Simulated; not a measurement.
**Ga3Ni2: what a guessed cell relaxes into**

Where does this trial cell of Ga3Ni2 go when cell and atoms are let free?

Method: DFT PBE, scalar-relativistic, plane waves, PAW.

## Step 1: Starting point

The structure is tetragonal, space group P4mm (No. 99). The conventional cell has a = 4.455 Å, b = 4.455 Å, c = 4.695 Å, α = 90.00°, β = 90.00°, γ = 90.00°. Around Ga (site symmetry 4mm) lie 4 Ga at 2.70 Å. Around Ga (site symmetry 2mm) lie 4 Ni at 2.45 to 2.48 Å and 2 Ga at 2.70 Å. Around Ni (site symmetry 4mm) lie 1 Ni at 2.10 Å.

Coordinates:

```cif
data_structure
_symmetry_space_group_name_H-M 'P 1'
_symmetry_Int_Tables_number 1
_cell_length_a 4.4552
_cell_length_b 4.4552
_cell_length_c 4.6955
_cell_angle_alpha 90.000
_cell_angle_beta 90.000
_cell_angle_gamma 90.000
_cell_volume 93.20
loop_
_atom_site_label
_atom_site_type_symbol
_atom_site_fract_x
_atom_site_fract_y
_atom_site_fract_z
_atom_site_occupancy
Ga1 Ga 0.50000 0.50000 0.76360 1
Ga2 Ga 0.50000 0.00000 0.43858 1
Ga3 Ga 0.00000 0.50000 0.43858 1
Ni1 Ni 0.00000 0.00000 0.67004 1
Ni2 Ni 0.00000 0.00000 0.22274 1
```

Recipe of the guess: random cell by space group and Wyckoff sites (P4mm, No. 99). The dimensions are guesses.

## Step 2: Probe: one point on a coarse mesh

The input, input.yaml:

```yaml
crystal:
  lattice:
    - [4.45522886, 0.0, 0.0]
    - [0.0, 4.45522886, 0.0]
    - [0.0, 0.0, 4.69549306]
  atoms:
    - { symbol: Ga, position: [0.5, 0.5, 0.76359829] }
    - { symbol: Ga, position: [0.5, 0.0, 0.43857966] }
    - { symbol: Ga, position: [0.0, 0.5, 0.43857966] }
    - { symbol: Ni, position: [0.0, 0.0, 0.67003753], spin: 2.0 }
    - { symbol: Ni, position: [0.0, 0.0, 0.22273963], spin: 2.0 }
basis:
  ecutwfc: 420
kpoints:
  mp_grid: { grid: [4, 4, 4] }
hamiltonian:
  xc: pbe
scf:
  occupations: { method: gaussian, width: 0.1 }
  lower_state_search: "off"
output:
  forces: true
  stress: true
  eigenvalues: true
  populations: true
magnetization:
  spin_polarized: true
```

The run is started by

```
> dft run input.yaml --threads 4 --pin off --max-ram 8192MiB --backend cpu --events-out ev --progress --plain --runs-dir out
```

Output, cut to the lines that bear on the results:

```text
Warning: RAYON_NUM_THREADS=4 ignored (pool sized by the plan → 4); use --threads N
[...]
Pseudopotentials: kind: paw
Pseudopotential: Ga, paw, valence charge 13, recommended cutoff 420 eV (normal), Ga.paw
Pseudopotential: Ni, paw, valence charge 18, recommended cutoff 420 eV (normal), Ni.paw
Functional definition: PBE
[...]
Crystal: 5 atoms, lattice volume = 93.201 Å³
Basis set: ecut = 420 eV, 1831 PW (Γ), exchange–correlation on 60×60×64 points (8 copies of the dense FFT grid, shifted against one another)
Bands: 48, of which v1, the nominal top of the filled ones, is band 38 counted from 1 (37 counted from 0)
Symmetry: 8 space group operations
Space group: P4mm (ITA 99), of the structure as read, at distance tolerance 4.5e-5 Å
Magnetic group: BNS 99.163 (UNI 823), of the structure as read, at distance tolerance 4.5e-5 Å
k-points: 18 of 64 (time reversal used)
[...]
WARN: the starting moments were not kept: the SCF closed with an absolute magnetisation of 3.8e-6 μB, where they sum to 4 μB in size (2 sites). That is at most 0.1 of that sum. Measured as dr2_m measures the in/out step, that magnetisation stands 4.3e-12 eV from none, at or under the [...]
E sigma→0 (E₀):  -23026.884377 eV
Entropy (-TS):   -0.017311 eV (-3.462 meV/atom)
Fermi energy:    9.347917 eV
[...]
--- Forces (eV/Å), atoms counted from 1 ---
  atom   1  Ga     0.00000000     0.00000000     1.48698382
  atom   2  Ga     0.00000000     0.00000000    -0.64252386
  atom   3  Ga    -0.00000000     0.00000000    -0.64252386
  atom   4  Ni    -0.00000000     0.00000000     2.94902047
  atom   5  Ni    -0.00000000     0.00000000    -3.15094844
[...]
--- Stress (GPa, compression-positive) ---
       -3.337800       0.000000      -0.000000
        0.000000      -3.337800       0.000000
       -0.000000       0.000000       6.912819
  P = ⅓ Tr σ = 0.0791 GPa (0.791 kbar)
--- Band table (eV; the first three rows and the last of 36) ---
[...]
--- Löwdin populations: 5 sites ---
  site symbol       q [e]    m [muB]
     0     Ga     13.1085    -0.0000
     1     Ga     13.2822    -0.0000
     2     Ga     13.2822    -0.0000
     3     Ni     17.4851    -0.0000
     4     Ni     17.5521    -0.0000
  spilling = 0.003864 (of n_electrons = 75.000000)
```

Wall time 8 s (4 threads of Arm Neoverse V2, shared host); peak memory 0.43 GiB.

Site by site:

```
atom  Löwdin electrons
 Ga1             13.11
 Ga2             13.28
 Ga3             13.28
 Ni4             17.48
 Ni5             17.55
```

The Löwdin counts miss 0.29 of the 75 electrons, which the atomic orbitals do not span, so they are no charges.

From the probe: pressure 0.1 GPa, largest force 3.15 eV/Å, gap on this mesh none (metal). A guess like this is first relaxed loosely on the coarse mesh.

## Step 3: Rough relaxation on the coarse mesh

Edit input.yaml of step 2 so:

```diff
@@ -27 +27,6 @@
   spin_polarized: true
+relax:
+  adjacent_minimum: "off"
+  f_tol: 0.04
+  max_steps: 70
+  cell: { stress_tol: 0.4 }
```

The run is started by

```
> dft run input.yaml --threads 4 --pin off --max-ram 8192MiB --backend cpu --events-out ev --progress --plain --runs-dir out
```

Output:

```text
Warning: RAYON_NUM_THREADS=4 ignored (pool sized by the plan → 4); use --threads N
Engine: dft, aarch64-unknown-linux-gnu
[... 4 set-up lines as earlier in the session ...]
  parameter kappa = 0.804
  parameter beta = 0.06672455060314922
  exchange = pbe_x(kappa = kappa, mu = beta*pi^2/3)
  correlation = pbe_c(beta = beta)
Crystal: 5 atoms, lattice volume = 93.201 Å³
Basis set: ecut = 420 eV, 1831 PW (Γ), exchange–correlation on 60×60×64 points (8 copies of the dense FFT grid, shifted against one another)
Bands: 48, of which v1, the nominal top of the filled ones, is band 38 counted from 1 (37 counted from 0)
[... 2 set-up lines as earlier in the session ...]
Magnetic group: BNS 99.163 (UNI 823), of the structure as read, at distance tolerance 4.5e-5 Å
k-points: 18 of 64 (time reversal used)
Non-local potential: Ga, projectors of the file, l = 0: 2, l = 1: 2, l = 2: 3, l = 3: 1
Non-local potential: Ni, projectors of the file, l = 0: 3, l = 1: 2, l = 2: 3, l = 3: 1
PAW form: soft (Blöchl's): semilocal exchange-correlation on the pseudo side does not see the compensation charge
PAW one-centre angular grid: Ga, 590 points (default); XC on 64 Gauss nodes
PAW one-centre angular grid: Ni, 590 points (default); XC on 64 Gauss nodes
Initial density: superposition of atomic densities (chi_scale 0.1, normalization cell)
Starting moments: Σ|m| = 4 μB on 2 of 5 sites
Initial wavefunctions: pseudopotential atomic-orbital guess
Functional: x = pbe(κ = 0.804, μ = 0.2195149727645171), c = pbe(β = 0.06672455060314922)
SCF iter   1: F=—  HF=-23030.316912 eV  |F-HF|=—  |Δ(HF+E_count)|=         —  Δρ=2.04e-1 (↑3.73e-2 ↓2.04e-1)  dr2=3.12e1  dr2_m=1.17e1  M=0.538 μB ∫|m|=0.669 μB  β_m=0.30  ethr=3.10e-3  ⟨swp⟩=6.1  Hψ=6279  notcnv=0  defer=6
preconditioner: auto → Kerker (q_TF=auto, 2.631 Å⁻¹)  [metal: Δε(μ)=0.008 eV  Ē_g=13.617 eV  σ=0.100 eV  W_gap=0.05  n_scr=26 (ndim 8)  ℏωp=29.5 eV  f_vac=0.003  D(μ)=3.00/eV (n_scr^D=26)]
spin=Collinear: Kerker preconditioning applied to the charge; magnetization (m = ρ↑ − ρ↓) channel mixes plain (no charge-response kernel on spin).
SCF iter   2: F=—  HF=-23027.335255 eV  |F-HF|=—  |Δ(HF+E_count)|=    2.98e0  Δρ=1.10e-1 (↑1.10e-1 ↓4.89e-2)  dr2=3.30e0  dr2_m=4.85e0  M=1.486 μB ∫|m|=1.817 μB  β_m=0.30  ethr=3.10e-3  ⟨swp⟩=3.5  Hψ=3899  notcnv=0  defer=126
Mixer restart at iter 2: flushing history
spin-set hold released at iteration 2 (the charge has settled, or the pull on large starting moments outlasts its swing): the magnetisation degrees of freedom join the quasi-Newton model from the next iteration; the mixer history was flushed
SCF iter   3: F=—  HF=-23027.315869 eV  |F-HF|=—  |Δ(HF+E_count)|=   1.94e-2  Δρ=1.23e-1 (↑5.34e-2 ↓1.23e-1)  dr2=8.02e0  dr2_m=6.45e0  M=0.622 μB ∫|m|=0.912 μB  β_m=0.59  ethr=3.10e-3  ⟨swp⟩=2.6  Hψ=3610  notcnv=0  defer=106
SCF iter   4: F=—  HF=-23027.438307 eV  |F-HF|=—  |Δ(HF+E_count)|=   1.22e-1  Δρ=7.05e-2 (↑7.05e-2 ↓3.87e-2)  dr2=6.00e0  dr2_m=3.20e-1  M=1.270 μB ∫|m|=1.521 μB  β_m=0.59  ethr=3.10e-3  ⟨swp⟩=3.1  Hψ=3024  notcnv=0  defer=126
SCF iter   5: F=—  HF=-23027.007338 eV  |F-HF|=—  |Δ(HF+E_count)|=   4.31e-1  Δρ=3.16e-2 (↑2.87e-2 ↓3.16e-2)  dr2=2.41e0  dr2_m=6.90e-2  M=0.250 μB ∫|m|=0.384 μB  β_m=0.45  ethr=3.10e-3  ⟨swp⟩=2.7  Hψ=3258  notcnv=0  defer=86
SCF iter   6: F=—  HF=-23026.883024 eV  |F-HF|=—  |Δ(HF+E_count)|=   1.24e-1  Δρ=1.30e-2 (↑1.30e-2 ↓7.69e-3)  dr2=1.52e-1  dr2_m=4.45e-2  M=0.184 μB ∫|m|=0.315 μB  β_m=0.66  ethr=3.10e-3  ⟨swp⟩=2.0  Hψ=1977  notcnv=0  defer=86
SCF iter   7: F=—  HF=-23026.922136 eV  |F-HF|=—  |Δ(HF+E_count)|=   3.91e-2  Δρ=1.22e-2 (↑1.03e-2 ↓1.22e-2)  dr2=4.24e-1  dr2_m=1.94e-3  M=-0.085 μB ∫|m|=0.095 μB  β_m=0.66  ethr=2.02e-4  ⟨swp⟩=2.0  Hψ=2558  notcnv=0  defer=98
SCF iter   8: F=—  HF=-23026.892476 eV  |F-HF|=—  |Δ(HF+E_count)|=   2.97e-2  Δρ=8.17e-3 (↑1.82e-3 ↓8.17e-3)  dr2=7.77e-2  dr2_m=1.38e-2  M=-0.183 μB ∫|m|=0.204 μB  β_m=0.60  ethr=2.02e-4  ⟨swp⟩=1.9  Hψ=2257  notcnv=0  defer=98
SCF iter   9: F=—  HF=-23026.892141 eV  |F-HF|=—  |Δ(HF+E_count)|=   3.34e-4  Δρ=4.69e-3 (↑4.69e-3 ↓1.03e-3)  dr2=1.30e-2  dr2_m=6.34e-3  M=-0.071 μB ∫|m|=0.079 μB  β_m=0.56  ethr=1.04e-4  ⟨swp⟩=1.5  Hψ=1895  notcnv=0  defer=98
SCF iter  10: F=—  HF=-23026.892895 eV  |F-HF|=—  |Δ(HF+E_count)|=   7.53e-4  Δρ=3.18e-3 (↑3.18e-3 ↓5.36e-4)  dr2=9.16e-3  dr2_m=2.33e-3  M=-0.045 μB ∫|m|=0.050 μB  β_m=0.78  ethr=1.74e-5  ⟨swp⟩=1.0  Hψ=1849  notcnv=0  defer=97
SCF iter  11: F=—  HF=-23026.893110 eV  |F-HF|=—  |Δ(HF+E_count)|=   2.15e-4  Δρ=1.01e-3 (↑1.01e-3 ↓5.84e-4)  dr2=1.90e-3  dr2_m=9.75e-5  M=0.009 μB ∫|m|=0.013 μB  β_m=0.82  ethr=1.22e-5  ⟨swp⟩=1.5  Hψ=1823  notcnv=0  defer=97
SCF iter  12: F=—  HF=-23026.893029 eV  |F-HF|=—  |Δ(HF+E_count)|=   8.07e-5  Δρ=2.31e-4 (↑1.94e-4 ↓2.31e-4)  dr2=2.09e-4  dr2_m=9.44e-7  M=-0.000 μB ∫|m|=0.001 μB  β_m=0.91  ethr=2.53e-6  ⟨swp⟩=1.6  Hψ=1875  notcnv=0  defer=97
SCF iter  13: F=—  HF=-23026.893033 eV  |F-HF|=—  |Δ(HF+E_count)|=   3.45e-6  Δρ=1.04e-4 (↑8.92e-5 ↓1.04e-4)  dr2=2.47e-5  dr2_m=1.17e-6  M=-0.001 μB ∫|m|=0.001 μB  β_m=0.75  ethr=2.79e-7  ⟨swp⟩=2.0  Hψ=2514  notcnv=0  defer=97
SCF iter  14: F=—  HF=-23026.893032 eV  |F-HF|=—  |Δ(HF+E_count)|=   5.40e-7  Δρ=5.24e-5 (↑4.38e-5 ↓5.24e-5)  dr2=6.50e-6  dr2_m=6.06e-7  M=-0.000 μB ∫|m|=0.001 μB  β_m=0.84  ethr=3.29e-8  ⟨swp⟩=2.0  Hψ=2346  notcnv=0  defer=97
SCF iter  15: F=—  HF=-23026.893033 eV  |F-HF|=—  |Δ(HF+E_count)|=   3.22e-7  Δρ=3.10e-5 (↑3.10e-5 ↓2.42e-5)  dr2=1.67e-6  dr2_m=1.44e-7  M=0.000 μB ∫|m|=0.001 μB  β_m=0.78  ethr=8.67e-9  ⟨swp⟩=3.0  Hψ=2866  notcnv=0  defer=97
SCF iter  16: F=—  HF=-23026.893033 eV  |F-HF|=—  |Δ(HF+E_count)|=   6.78e-9  Δρ=3.27e-5 (↑2.33e-5 ↓3.27e-5)  dr2=2.25e-6  dr2_m=3.32e-8  M=-0.000 μB ∫|m|=0.000 μB  β_m=0.74  ethr=2.23e-9  ⟨swp⟩=2.0  Hψ=2810  notcnv=0  defer=97
SCF iter  17: F=—  HF=-23026.893033 eV  |F-HF|=—  |Δ(HF+E_count)|=   1.08e-9  Δρ=3.09e-5 (↑3.09e-5 ↓2.63e-5)  dr2=2.35e-6  dr2_m=1.50e-8  M=-0.000 μB ∫|m|=0.000 μB  β_m=0.52  ethr=2.23e-9  ⟨swp⟩=2.0  Hψ=1820  notcnv=0  defer=97
SCF iter  18: F=—  HF=-23026.893032 eV  |F-HF|=—  |Δ(HF+E_count)|=   1.48e-7  Δρ=8.94e-6 (↑8.94e-6 ↓5.15e-6)  dr2=1.44e-7  dr2_m=3.90e-9  M=-0.000 μB ∫|m|=0.000 μB  β_m=0.71  ethr=2.23e-9  ⟨swp⟩=1.4  Hψ=1645  notcnv=0  defer=97
iter 19 did not close the SCF: its close was put off for a magnetic moment that had not settled (scf_convergence_deferred on its scf_iter line)
SCF iter  19: F=-23026.893032 eV  HF=-23026.893032 eV  |F-HF|=6.68e-8  |Δ(HF+E_count)|=   1.11e-9  Δρ=5.57e-6 (↑5.57e-6 ↓4.00e-6)  dr2=7.17e-8  dr2_m=6.85e-10  M=-0.000 μB ∫|m|=0.000 μB  β_m=0.74  ethr=1.33e-10  ⟨swp⟩=10.1  Hψ=6455  notcnv=0
iter 20 did not close the SCF: its close was put off for a magnetic moment that had not settled (scf_convergence_deferred on its scf_iter line)
SCF iter  20: F=-23026.893032 eV  HF=-23026.893032 eV  |F-HF|=4.78e-9  |Δ(HF+E_count)|=   2.17e-9  Δρ=9.82e-7 (↑9.82e-7 ↓9.59e-7)  dr2=2.23e-9  dr2_m=1.19e-10  M=-0.000 μB ∫|m|=0.000 μB  β_m=0.60  ethr=9.56e-11  ⟨swp⟩=2.4  Hψ=5251  notcnv=0
SCF iter  21: F=-23026.893032 eV  HF=-23026.893032 eV  |F-HF|=5.24e-10  |Δ(HF+E_count)|=   1.40e-9  Δρ=5.80e-7 (↑4.50e-7 ↓5.80e-7)  dr2=8.40e-10  dr2_m=8.26e-12  M=-0.000 μB ∫|m|=0.000 μB  ethr=2.98e-12  ⟨swp⟩=1.6  Hψ=4474  notcnv=0
WARN: the starting moments were not kept: the SCF closed with an absolute magnetisation of 3.8e-6 μB, where they sum to 4 μB in size (2 sites). That is at most 0.1 of that sum. Measured as dr2_m measures the in/out step, that magnetisation stands 4.2e-12 eV from none, at or under the dr2_threshold of 1.0e-7 eV: it is no larger than a step whose dr2_m would equal this threshold. The system may hold no moment; this SCF shows only that its start led to no more than that. To try another start: raise the starting moments (crystal.atoms[].spin, magnetization.per_species, magnetization.initial_magnetization, or on a non-collinear deck that types none of these the spinor_matrix: blocks that start its atoms; where the total moment is fixed, keep their sum and leave initial_magnetization as it is; typed ones take the place of any that the run laid by itself, positive ones on a crystal's lanthanoids without a Hubbard term where scf.initial_density.shell_occupations: [] is typed) or, if the notice of its spin-set hold's release reads "site moments contracting" or "site moments show no strong build", lengthen the hold (scf.mixing.spin_hold: { on: { confirm: 4 } }). Each may lead to a state that holds a moment. A second SCF, from the converged charge density, with the starting moments and any scf.initial_density.shell_occupations laid on it anew, would have followed, and was not run: the deck does not ask for one (magnetization.retry_lost_moments is false, the default). To let it run, set magnetization.retry_lost_moments: true and run the deck again, where that key's refused combinations let it; where memory then withholds it, that run's warning says so.
SCF 1 converged in 21 iterations: F = -23026.893032 eV  dr2 = 8.40e-10
relax step   1: F+E_penalty+E_count = -23026.89303242 eV  Δ(F+E_penalty+E_count) = +0.000e0 eV  max|allowed force component| = 3.151e0 eV/Å  Δτ_max = 0.0000 Å  P = +0.079 GPa  Ω = 93.201 Å³  (21 SCF iters, dr2 threshold 1.00e-7 eV, accepted)
[... from here on, the SCF cycles and remarks between the steps are left out ...]
relax step   2: F+E_penalty+E_count = -23027.57965706 eV  Δ(F+E_penalty+E_count) = -6.866e-1 eV  max|allowed force component| = 1.867e0 eV/Å  Δτ_max = 0.1960 Å  P = -2.032 GPa  Ω = 89.541 Å³  energy of the carried Pulay correction = +1.095e-3 eV  (13 SCF iters, dr2 threshold 5.00e-7 eV, accepted)
relax step   3: F+E_penalty+E_count = -23028.15300068 eV  Δ(F+E_penalty+E_count) = -5.733e-1 eV  max|allowed force component| = 8.331e-1 eV/Å  Δτ_max = 0.1906 Å  P = -1.904 GPa  Ω = 83.643 Å³  energy of the carried Pulay correction = +2.955e-3 eV  (14 SCF iters, dr2 threshold 5.00e-7 eV, accepted)
relax step   4: F+E_penalty+E_count = -23028.47131717 eV  Δ(F+E_penalty+E_count) = -3.183e-1 eV  max|allowed force component| = 3.050e-1 eV/Å  Δτ_max = 0.1951 Å  P = +1.114 GPa  Ω = 78.105 Å³  energy of the carried Pulay correction = +4.818e-3 eV  (13 SCF iters, dr2 threshold 5.00e-7 eV, accepted)
relax step   5: F+E_penalty+E_count = -23028.52242444 eV  Δ(F+E_penalty+E_count) = -5.111e-2 eV  max|allowed force component| = 9.100e-2 eV/Å  Δτ_max = 0.0936 Å  P = -1.260 GPa  Ω = 79.135 Å³  energy of the carried Pulay correction = +4.463e-3 eV  (12 SCF iters, dr2 threshold 5.00e-7 eV, accepted)
relax step   6: F+E_penalty+E_count = -23028.52598146 eV  Δ(F+E_penalty+E_count) = -3.557e-3 eV  max|allowed force component| = 7.237e-2 eV/Å  Δτ_max = 0.0049 Å  P = +0.678 GPa  Ω = 77.585 Å³  energy of the carried Pulay correction = +5.000e-3 eV  (11 SCF iters, dr2 threshold 5.00e-7 eV, accepted)
relax step   7: F+E_penalty+E_count = -23028.52737059 eV  Δ(F+E_penalty+E_count) = -1.389e-3 eV  max|allowed force component| = 2.957e-3 eV/Å  Δτ_max = 0.0004 Å  P = -0.001 GPa  Ω = 78.131 Å³  energy of the carried Pulay correction = +4.809e-3 eV  (10 SCF iters, dr2 threshold 5.00e-7 eV, accepted)
relax step   8: F+E_penalty+E_count = -23028.52246086 eV  Δ(F+E_penalty+E_count) = +4.910e-3 eV  max|allowed force component| = 3.610e-3 eV/Å  Δτ_max = 0.0000 Å  P = -0.004 GPa  Ω = 78.131 Å³  stress off target by 6.96e-2 GPa  SCF on the basis re-selected at this cell (its energy is not comparable with the rows above)  (9 SCF iters)
basis re-selected at this cell: Δ(F+E_penalty+E_count) = +4.910e-3 eV, ΔP = -0.002 GPa vs the last step (what re-selecting the basis moved, of the pressure what is left beyond the Pulay correction that the steps carried, after the strain that the cell walked since its last selection, with what the two solves' SCF thresholds leave and, on support functions, any second-order correction that the steps lacked; it is no measure of the basis error at this ecutwfc). The dense FFT grid was sized anew with the basis: this SCF ran on 27×27×36 points, the steps before it on 30×30×32, so part of this shift can come from that change (see relax.cell in the input reference). This SCF's stress stands 6.96e-2 GPa from its target on what of the cell is left free (relax.cell.stress_tol is 4.00e-1 GPa) and its largest allowed force component is 3.61e-3 eV/Å (relax.f_tol is 4.00e-2 eV/Å): within both
SCF converged after 9 iterations
Magnetization: -0.0000 μB (37.5000 up, 37.5000 down)
Absolute magnetization: 0.0000 μB (∫|ρ↑−ρ↓|, with the PAW one-centre terms)
Spin contamination: 0.0000 ħ² per cell (⟨S²⟩ above its minimum at these occupations)
Per-site moments (μB) at R_I (Å): [(-8.132883168920629e-8, 1.254411593232604), (-4.184250491844429e-8, 0.9839579853671442), (-4.184250460996591e-8, 0.9839579853671442), (-3.8493175984445264e-7, 0.9489643633085695), (-3.213270618518832e-7, 0.9489643633085695)]
Free energy (F): -23028.522461 eV
Harris-Foulkes:  -23028.522461 eV  (|F-HF|=1.23e-9)
Internal energy: -23028.506365 eV  (E = F + TS)
E sigma→0 (E₀):  -23028.514413 eV
Entropy (-TS):   -0.016096 eV (-3.219 meV/atom)
Fermi energy:    11.963314 eV
--- Per-component energies (eV) ---
  E_band       = -808.776829
  E_kinetic    = 914.828898
  E_local      = -14097.667472  (includes V_loc(G=0)·N_el)
  E_nonlocal   = 2549.717184
  E_hartree    = 6254.363522
  E_xc         = -376.633234
  E_vxc        = -392.045888  (∫ρ·V_xc dr)
  E_paw        = -9229.870759  (= ΣΔE_a)
  E_vpaw       = -2292.341276  (= ΣTr[D̂ρ^β])
  E_aug_tail   = 0.000658  (compensation charges beyond the density's cutoff)
  E_ewald      = -9043.245162
  E_smearing   = -0.016096  (= −TS)
  E_closure    = 0.000000  (closes the sum)
  Σ components = -23028.522461   (vs F -23028.522461, Δ=0.00e0)
--- Forces (eV/Å), atoms counted from 1 ---
  atom   1  Ga     0.00000000    -0.00000000     0.00082161
  atom   2  Ga    -0.00000000     0.00000000    -0.00090117
  atom   3  Ga    -0.00000000     0.00000000    -0.00090117
  atom   4  Ni     0.00000000     0.00000000     0.00360977
  atom   5  Ni    -0.00000000    -0.00000000    -0.00262899
  max |Σ_I F_I| component: 5.73e-8 eV/Å
--- Stress (GPa, compression-positive) ---
        0.029278      -0.000000       0.000000
       -0.000000       0.029278      -0.000000
       -0.000000       0.000000      -0.069587
  P = ⅓ Tr σ = -0.0037 GPa (-0.037 kbar)
--- Band table (eV; the first three rows and the last of 36) ---
  k-point 0 ↑: bands = ["-91.1345", "-91.1163", "-51.7247", "-51.5599", "-51.4999", "-51.4999", "-51.4839", "-51.4839", "-3.1610", "-3.1292", "-3.0104", "-2.9950", "-2.9950", "-2.8333", "-2.8305", "-2.8305", "-2.7600", "-2.7479", "-2.6964", "-2.6857", "-2.6857", "-2.6586", "-2.6162", "1.1439", "7.3980", "7.6960", "8.2153", "8.5115", "8.5115", "8.9111", "9.8270", "10.1990", "10.5173", "10.9636", "10.9636", "10.9819", "10.9819", "12.2777", "13.5532", "13.9804", "17.5645", "17.5645", "18.1046", "18.1587", "18.8033", "19.0747", "19.0747", "19.5185"]
[... 3 lines left out ...]
--- Relaxed structure (7 steps of the walk, 7 accepted, 1 SCFs on fresh bases) ---
  F+E_penalty+E_count = -23028.52246086 eV   max|allowed force component| = 3.610e-3 eV/Å   (the final SCF, on the basis selected at the relaxed cell)
  cell:  # Å, volume = 78.1309 Å³
    - [3.9812267960844343, 2.2710045451143538e-33, 1.2490524998128946e-32]
    - [7.570015150381179e-34, 3.9812267960844343, 0.0]
    - [1.3164121370068288e-32, 0.0, 4.929344609252011]
  atoms:
    - { symbol: Ga, position: [0.5, 0.5, 0.906661023259564] }
    - { symbol: Ga, position: [0.5, 7.671545353720205e-67, 0.4067305675421138] }
    - { symbol: Ga, position: [4.97128095018965e-35, 0.5, 0.4067305675421138] }
    - { symbol: Ni, position: [-3.933796230150087e-34, 0.0, 0.6733568597061054] }
    - { symbol: Ni, position: [3.955410495150904e-34, -3.2944368572595385e-83, 0.140055751950103] }
--- Löwdin populations: 5 sites ---
  site symbol       q [e]    m [muB]
     0     Ga     13.2144    -0.0000
     1     Ga     13.2828    -0.0000
     2     Ga     13.2828    -0.0000
     3     Ni     17.4784    -0.0000
     4     Ni     17.4784    -0.0000
  spilling = 0.003511 (of n_electrons = 75.000000)
```

It took 49 s on 4 threads of Arm Neoverse V2, shared host; peak memory 0.45 GiB.

The steps of the relaxation:

| step | E - E(step 1) (eV/cell) | largest force component (eV/Å) | pressure (GPa) | volume (Å³) |
| --- | --- | --- | --- | --- |
| 1 | 0.0000 | 3.1509 | 0.08 | 93.20 |
| 2 | -0.6866 | 1.8673 | -2.03 | 89.54 |
| 3 | -1.2600 | 0.8331 | -1.90 | 83.64 |
| 4 | -1.5783 | 0.3050 | 1.11 | 78.10 |
| 5 | -1.6294 | 0.0910 | -1.26 | 79.14 |
| 6 | -1.6329 | 0.0724 | 0.68 | 77.58 |
| 7 | -1.6343 | 0.0030 | 0.00 | 78.13 |
| 8 | -1.6294 | 0.0036 | 0.00 | 78.13 |

Step 1 is the start. Step 8 repeats the geometry before it on a plane-wave basis chosen anew for that cell, so its energy need not be comparable with the rows above.

|  | before | after | change |
| --- | --- | --- | --- |
| a (Å) | 4.455 | 3.981 | -10.6 % |
| b (Å) | 4.455 | 3.981 | -10.6 % |
| c (Å) | 4.695 | 4.929 | +5.0 % |
| volume (Å³/atom) | 18.64 | 15.63 | -16.2 % |
| shortest distance (Å) | 2.100 | 2.301 | +9.5 % |
| space group (0.01 Å) | P4mm | P4/mmm | changed |

Site by site:

```
atom  Löwdin electrons
 Ga1             13.21
 Ga2             13.28
 Ga3             13.28
 Ni4             17.48
 Ni5             17.48
```

The Löwdin counts miss 0.26 of the 75 electrons, which the atomic orbitals do not span, so they are no charges.

(Part 1 of 2 ends here.)
